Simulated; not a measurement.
# Monolayer Nb2S2N (M2XT2-hcp type, a generated structure): relaxation and tunnelling images

Aim: relax monolayer Nb2S2N (M2XT2-hcp type, a generated structure), then simulate its STM images at several biases.

Method: DFT PBE+D3(BJ), scalar-relativistic, plane waves, PAW.

## Step 1: The starting structure

The structure is trigonal, space group P-3m1 (No. 164). Conventional cell: a = 3.104 Å, b = 3.104 Å, c = 24.156 Å, α = 90.00°, β = 90.00°, γ = 120.00°. Nb (site symmetry 3m) has 3 N at 2.19 Å and 3 S at 2.56 Å as nearest neighbours. N (site symmetry -3m) has 6 Nb at 2.19 Å as nearest neighbours. S (site symmetry 3m) has 3 Nb at 2.56 Å as nearest neighbours.

Structure file:

```cif
data_structure
_symmetry_space_group_name_H-M 'P-3m1'
_symmetry_Int_Tables_number 164
_cell_length_a 3.1041
_cell_length_b 3.1041
_cell_length_c 24.1561
_cell_angle_alpha 90.000
_cell_angle_beta 90.000
_cell_angle_gamma 120.000
_cell_volume 201.57
loop_
_atom_site_label
_atom_site_type_symbol
_atom_site_symmetry_multiplicity
_atom_site_Wyckoff_symbol
_atom_site_fract_x
_atom_site_fract_y
_atom_site_fract_z
_atom_site_occupancy
Nb1 Nb 2 d 0.33333 0.66667 0.55182 1
N1 N 1 b 0.00000 0.00000 0.50000 1
S1 S 2 c 0.00000 0.00000 0.62742 1
```

Free-standing sheet.

## Step 2: Relaxing the sheet and its cell in the plane

input.yaml reads:

```yaml
crystal:
  lattice:
    - [3.10412, 0.0, 0.0]
    - [-1.55206, 2.68824678, 0.0]
    - [0.0, 0.0, 24.1561187202]
  atoms:
    - { symbol: Nb, position: [0.33333333, 0.66666667, 0.5518169199] }
    - { symbol: Nb, position: [0.66666667, 0.33333333, 0.4481830801] }
    - { symbol: "N", position: [0.0, 0.0, 0.5] }
    - { symbol: S, position: [0.0, 0.0, 0.6274235897] }
    - { symbol: S, position: [0.0, 0.0, 0.3725764103] }
basis:
  ecutwfc: 420.0
  fft_grid_basis: typed
kpoints:
  mp_grid: { grid: [12, 12, 1] }
hamiltonian:
  xc: pbe
  dispersion: d3bj
  pseudopotentials: { kind: paw }
scf:
  occupations: { method: gaussian, width: 0.05 }
output:
  forces: true
  eigenvalues: true
  stress: true
efield:
  axis: 3
  dipole_correction: true
  ramp_width: 0.04
relax:
  adjacent_minimum: "off"
  f_tol: 0.02
  max_steps: 60
  cell: { fix: [c, alpha, beta], stress_tol: 0.05 }
```

Started as:

```bash
$ dft run input.yaml --threads 1 --pin off --max-ram 2211MiB --backend cpu --events-out ev --progress --plain --runs-dir out
```

The log of the run:

```text
Warning: RAYON_NUM_THREADS=1 ignored (pool sized by the plan → 1); use --threads N
Engine: dft, aarch64-unknown-linux-gnu
Pseudopotentials: kind: paw
Pseudopotential: Nb, paw, valence charge 13, recommended cutoff 420 eV (normal), Nb.paw
Pseudopotential: N, paw, valence charge 5, recommended cutoff 420 eV (normal), N.paw
Pseudopotential: S, paw, valence charge 6, recommended cutoff 420 eV (normal), S.paw
Functional definition: PBE
  parameter kappa = 0.804
  parameter beta = 0.06672455060314922
  exchange = pbe_x(kappa = kappa, mu = beta*pi^2/3)
  correlation = pbe_c(beta = beta)
Crystal: 5 atoms, lattice volume = 201.574 Å³
Basis set: ecut = 420 eV, 3933 PW (Γ), exchange–correlation on 48×48×324 points (8 copies of the dense FFT grid, shifted against one another)
Bands: 27, of which v1, the nominal top of the filled ones, is band 22 counted from 1 (21 counted from 0)
Symmetry: 6 space group operations
k-points: 19 of 144 (time reversal used)
Non-local potential: Nb, projectors of the file, l = 0: 3, l = 1: 2, l = 2: 2, l = 3: 1
Non-local potential: N, projectors of the file, l = 0: 2, l = 1: 2, l = 2: 1
Non-local potential: S, projectors of the file, l = 0: 2, l = 1: 2, l = 2: 2
PAW form: soft (Blöchl's): semilocal exchange-correlation on the pseudo side does not see the compensation charge
PAW one-centre angular grid: Nb, 590 points (default); XC on 64 Gauss nodes
PAW one-centre angular grid: N, 110 points (default); XC on 64 Gauss nodes
PAW one-centre angular grid: S, 110 points (default); XC on 64 Gauss nodes
Initial density: superposition of atomic densities (neutral atoms: chi_scale 0, normalization atom), corrected by the library's trained network
Initial wavefunctions: pseudopotential atomic-orbital guess
Functional: x = pbe(κ = 0.804, μ = 0.2195149727645171), c = pbe(β = 0.06672455060314922)
SCF iter   1: F=—  HF=-11299.553983 eV  |F-HF|=—  |Δ(HF+E_count)|=         —  Δρ=5.17e-3  dr2=1.84e-1  ethr=1.77e-3  p=0.000 e·Å  D=2.02e-13 V/Å  ΔV_dip=-0.00 eV  dr2_dipole=3.47e-11  V_vac-E_F(+/−)=5.49/5.49 eV  ⟨swp⟩=9.8  Hψ=3106  notcnv=0
efield: sawtooth ramp at fractional position 0.9800 (placed from the atoms, in the widest stretch of the axis that holds none; the zero of the levels goes with the place), width 0.0400; the density the first Hamiltonian is built on has a dipole p = 0.000 e·Å; the dipole correction subtracts the counter field D = 2.02e-13 V/Å, which shifts the + side's vacuum level by -0.00 eV against the − side's; the planar-averaged density in the ramp window peaks in size at 8.3e-6 e/Å³
preconditioner: auto → LDOS  [metal: Δε(μ)=0.025 eV  Ē_g=8.183 eV  σ=0.050 eV  W_gap=0.27  n_scr=16 (ndim 8)  ℏωp=13.6 eV  f_vac=0.601  D(μ)=4.44/eV (n_scr^D=14)  β→1.0]
SCF iter   2: F=—  HF=-11299.539864 eV  |F-HF|=—  |Δ(HF+E_count)|=   1.41e-2  Δρ=2.18e-3  dr2=9.45e-3  ethr=4.28e-4  p=0.000 e·Å  D=6.09e-6 V/Å  ΔV_dip=-0.00 eV  dr2_dipole=1.77e-11  V_vac-E_F(+/−)=5.43/5.43 eV  ⟨swp⟩=2.7  Hψ=846  notcnv=0  defer=20
SCF iter   3: F=—  HF=-11299.540045 eV  |F-HF|=—  |Δ(HF+E_count)|=   1.81e-4  Δρ=1.18e-3  dr2=4.44e-3  ethr=2.20e-5  p=-0.000 e·Å  D=-2.34e-6 V/Å  ΔV_dip=0.00 eV  dr2_dipole=9.03e-11  V_vac-E_F(+/−)=5.51/5.51 eV  ⟨swp⟩=2.4  Hψ=1062  notcnv=0  defer=20
SCF iter   4: F=—  HF=-11299.538656 eV  |F-HF|=—  |Δ(HF+E_count)|=   1.39e-3  Δρ=2.73e-4  dr2=2.15e-4  ethr=1.03e-5  p=-0.000 e·Å  D=-7.11e-7 V/Å  ΔV_dip=0.00 eV  dr2_dipole=2.23e-10  V_vac-E_F(+/−)=5.47/5.47 eV  ⟨swp⟩=2.5  Hψ=931  notcnv=0  defer=20
SCF iter   5: F=—  HF=-11299.538622 eV  |F-HF|=—  |Δ(HF+E_count)|=   3.42e-5  Δρ=7.48e-5  dr2=1.47e-5  ethr=4.99e-7  p=0.000 e·Å  D=2.31e-7 V/Å  ΔV_dip=-0.00 eV  dr2_dipole=8.24e-11  V_vac-E_F(+/−)=5.48/5.48 eV  ⟨swp⟩=3.2  Hψ=1019  notcnv=0  defer=20
SCF iter   6: F=—  HF=-11299.538733 eV  |F-HF|=—  |Δ(HF+E_count)|=   1.11e-4  Δρ=3.33e-5  dr2=2.26e-6  ethr=3.42e-8  p=0.000 e·Å  D=1.27e-7 V/Å  ΔV_dip=-0.00 eV  dr2_dipole=2.00e-11  V_vac-E_F(+/−)=5.47/5.47 eV  ⟨swp⟩=2.0  Hψ=794  notcnv=0  defer=20
SCF iter   7: F=-11299.538734 eV  HF=-11299.538734 eV  |F-HF|=2.28e-7  |Δ(HF+E_count)|=   5.83e-7  Δρ=8.25e-6  dr2=7.04e-8  ethr=2.33e-10  p=-0.000 e·Å  D=-2.19e-7 V/Å  ΔV_dip=0.00 eV  dr2_dipole=5.32e-12  V_vac-E_F(+/−)=5.47/5.47 eV  ⟨swp⟩=11.5  Hψ=3273  notcnv=0
SCF 1 converged in 7 iterations: F = -11299.538734 eV  dr2 = 7.04e-8
relax step   1: F+E_penalty+E_count = -11299.53873391 eV  Δ(F+E_penalty+E_count) = +0.000e0 eV  max|allowed force component| = 2.905e0 eV/Å  Δτ_max = 0.0000 Å  P = -1.136 GPa  Ω = 201.574 Å³  fix = [c, alpha, beta]  reactions: c -4.748 GPa  (7 SCF iters, dr2 threshold 1.00e-7 eV, accepted)
[... from here on, the SCF cycles and remarks between the steps are left out ...]
relax step   2: F+E_penalty+E_count = -11299.86229674 eV  Δ(F+E_penalty+E_count) = -3.236e-1 eV  max|allowed force component| = 1.560e0 eV/Å  Δτ_max = 0.1947 Å  P = +1.826 GPa  Ω = 206.430 Å³  energy of the carried Pulay correction = -1.470e-3 eV  fix = [c, alpha, beta]  reactions: c +3.938 GPa  (7 SCF iters, dr2 threshold 5.00e-7 eV, accepted)
relax step   3: F+E_penalty+E_count = -11299.98353860 eV  Δ(F+E_penalty+E_count) = -1.212e-1 eV  max|allowed force component| = 3.226e-1 eV/Å  Δτ_max = 0.1039 Å  P = -0.595 GPa  Ω = 205.207 Å³  energy of the carried Pulay correction = -1.103e-3 eV  fix = [c, alpha, beta]  reactions: c -1.067 GPa  (7 SCF iters, dr2 threshold 5.00e-7 eV, accepted)
relax step   4: F+E_penalty+E_count = -11299.98977225 eV  Δ(F+E_penalty+E_count) = -6.234e-3 eV  max|allowed force component| = 6.450e-2 eV/Å  Δτ_max = 0.0219 Å  P = -0.040 GPa  Ω = 205.160 Å³  energy of the carried Pulay correction = -1.089e-3 eV  fix = [c, alpha, beta]  reactions: c -0.007 GPa  (5 SCF iters, dr2 threshold 5.00e-7 eV, accepted)
relax step   5: F+E_penalty+E_count = -11299.98990834 eV  Δ(F+E_penalty+E_count) = -1.361e-4 eV  max|allowed force component| = 4.661e-2 eV/Å  Δτ_max = 0.0045 Å  P = +0.033 GPa  Ω = 204.761 Å³  energy of the carried Pulay correction = -9.688e-4 eV  fix = [c, alpha, beta]  reactions: c -0.050 GPa  (5 SCF iters, dr2 threshold 2.60e-7 eV, accepted)
relax step   6: F+E_penalty+E_count = -11299.98997304 eV  Δ(F+E_penalty+E_count) = -6.470e-5 eV  max|allowed force component| = 2.403e-4 eV/Å  Δτ_max = 0.0022 Å  P = -0.003 GPa  Ω = 204.999 Å³  energy of the carried Pulay correction = -1.041e-3 eV  fix = [c, alpha, beta]  reactions: c -0.010 GPa  (5 SCF iters, dr2 threshold 1.36e-7 eV, accepted)
relax step   7: F+E_penalty+E_count = -11299.99115538 eV  Δ(F+E_penalty+E_count) = -1.182e-3 eV  max|allowed force component| = 2.975e-4 eV/Å  Δτ_max = 0.0000 Å  P = +0.005 GPa  Ω = 204.999 Å³  fix = [c, alpha, beta]  reactions: c -0.005 GPa  stress off target by 1.08e-2 GPa on what of the cell is left free  SCF on the basis re-selected at this cell (its energy is not comparable with the rows above)  (6 SCF iters)
basis re-selected at this cell: Δ(F+E_penalty+E_count) = -1.182e-3 eV, ΔP = +0.008 GPa vs the last step (what re-selecting the basis moved, of the pressure what is left beyond the Pulay correction that the steps carried, after the strain that the cell walked since its last selection, with what the two solves' SCF thresholds leave and, on support functions, any second-order correction that the steps lacked; it is no measure of the basis error at this ecutwfc). This SCF's stress stands 1.08e-2 GPa from its target on what of the cell is left free (relax.cell.stress_tol is 5.00e-2 GPa) and its largest allowed force component is 2.97e-4 eV/Å (relax.f_tol is 2.00e-2 eV/Å): within both
SCF converged after 6 iterations
Free energy (F): -11299.991155 eV
Harris-Foulkes:  -11299.991155 eV  (|F-HF|=5.57e-10)
Internal energy: -11299.987763 eV  (E = F + TS)
E sigma→0 (E₀):  -11299.989459 eV
Entropy (-TS):   -0.003392 eV (-0.678 meV/atom)
Fermi energy:    1.310562 eV
Dipole field:    D = -0.000001 V/Å  (p = -0.000001 e·Å, saw-weighted, corrected)
Work function:   Φ+ = 5.6371 eV   Φ− = 5.6371 eV
Levels:          The Fermi level and band energies are counted from a zero that moves with the ramp; work functions are not
--- Per-component energies (eV) ---
  E_band       = -701.261232
  E_kinetic    = 1137.707200
  E_local      = -43355.771487  (includes V_loc(G=0)·N_el)
  E_nonlocal   = 339.271666
  E_hartree    = 21050.432313
  E_xc         = -608.208477
  E_vxc        = -681.052370  (∫ρ·V_xc dr)
  E_paw        = -7473.438963  (= ΣΔE_a)
  E_vpaw       = -242.281589  (= ΣTr[D̂ρ^β])
  E_aug_tail   = 0.000103  (compensation charges beyond the density's cutoff)
  E_efield     = 0.000000  (sawtooth field / dipole correction)
  E_vefield    = 0.000000  (∫n·V_field dr)
  E_ewald      = 17611.963124
  E_disp       = -1.943242  (pairwise vdW)
  E_smearing   = -0.003392  (= −TS)
  E_closure    = -0.000000  (closes the sum)
  Σ components = -11299.991155   (vs F -11299.991155, Δ=0.00e0)
--- Forces (eV/Å), atoms counted from 1 ---
  atom   1  Nb    -0.00000000     0.00000000     0.00029748
  atom   2  Nb     0.00000000    -0.00000000    -0.00029735
  atom   3  N     -0.00000000     0.00000000    -0.00000022
  atom   4  S     -0.00000000     0.00000000     0.00010511
  atom   5  S      0.00000000    -0.00000000    -0.00010502
  max |Σ_I F_I| component: 3.84e-9 eV/Å
--- Stress (GPa, compression-positive) ---
        0.010759       0.000000      -0.000000
        0.000000       0.010759       0.000000
       -0.000000       0.000000      -0.005417
  P = ⅓ Tr σ = 0.0054 GPa (0.054 kbar)
--- Band table (eV; the first three rows and the last of 19) ---
  k-point 0: bands = ["-54.1157", "-54.0646", "-30.5081", "-30.0666", "-29.9137", "-29.9137", "-29.8793", "-29.8793", "-14.7077", "-12.4542", "-12.0511", "-5.8627", "-3.5891", "-3.5891", "-3.0456", "-1.0330", "-0.7750", "-0.7750", "-0.0047", "-0.0047", "0.6348", "1.8933", "1.8933", "2.3191", "3.8309", "3.8309", "4.6179"]
[... 3 lines left out ...]
--- Relaxed structure (6 steps of the walk, 6 accepted, 1 SCFs on fresh bases) ---
  F+E_penalty+E_count = -11299.99115538 eV   max|allowed force component| = 2.975e-4 eV/Å   (the final SCF, on the basis selected at the relaxed cell)
  cell:  # Å, volume = 204.9987 Å³
    - [3.130376989382627, -4.3503357108964184e-33, 7.128612254308257e-81]
    - [-1.5651884946913135, 2.7109859962276053, 3.616107526917778e-81]
    - [5.547453185118239e-80, 6.4521950177578375e-80, 24.1561187202]
  atoms:
    - { symbol: Nb, position: [0.3333333333333333, 0.6666666666666666, 0.5542583711832912] }
    - { symbol: Nb, position: [0.6666666666666666, 0.3333333333333333, 0.44574162861449945] }
    - { symbol: N, position: [3.994812552721014e-25, -8.227245385132637e-31, 0.5000000013871366] }
    - { symbol: S, position: [-1.332748815841721e-18, 1.5887463455035066e-31, 0.6227958313068045] }
    - { symbol: S, position: [1.332748474594488e-18, 1.5811044679397572e-31, 0.3772041675082683] }
```

Wall time 70 s (1 thread of Arm Neoverse V2, shared host); peak memory 0.43 GiB.

Step by step:

| step | energy from step 1 (eV/cell) | largest force component (eV/Å) |
| --- | --- | --- |
| 1 | 0.0000 | 2.9049 |
| 2 | -0.3236 | 1.5596 |
| 3 | -0.4448 | 0.3226 |
| 4 | -0.4510 | 0.0645 |
| 5 | -0.4512 | 0.0466 |
| 6 | -0.4512 | 0.0002 |
| 7 | -0.4524 | 0.0003 |

Step 1 is the start. Step 7 repeats the geometry before it on a plane-wave basis chosen anew for that cell, so its energy need not be comparable with the rows above.

|  | before | after | change |
| --- | --- | --- | --- |
| a (Å) | 3.104 | 3.130 | +0.8 % |
| b (Å) | 3.104 | 3.130 | +0.8 % |
| γ (°) | 120.00 | 120.00 | +0.0 % |
| thickness between outer atoms (Å) | 6.156 | 5.933 | -3.6 % |

A dipole layer in the vacuum cancels the field that periodic copies would set up if the slab's two faces differ.

Read from this run: work function 5.64 eV.

## Step 3: The cell for the images

Clean surface before relaxation. Layers, bottom to top:

```
plane  atoms per cell  height over the lowest (Å)
    1               S                        0.00
    2              Nb                        1.66
    3               N                        2.97
    4              Nb                        4.28
    5               S                        5.93
```

[end of part 1 of 3]
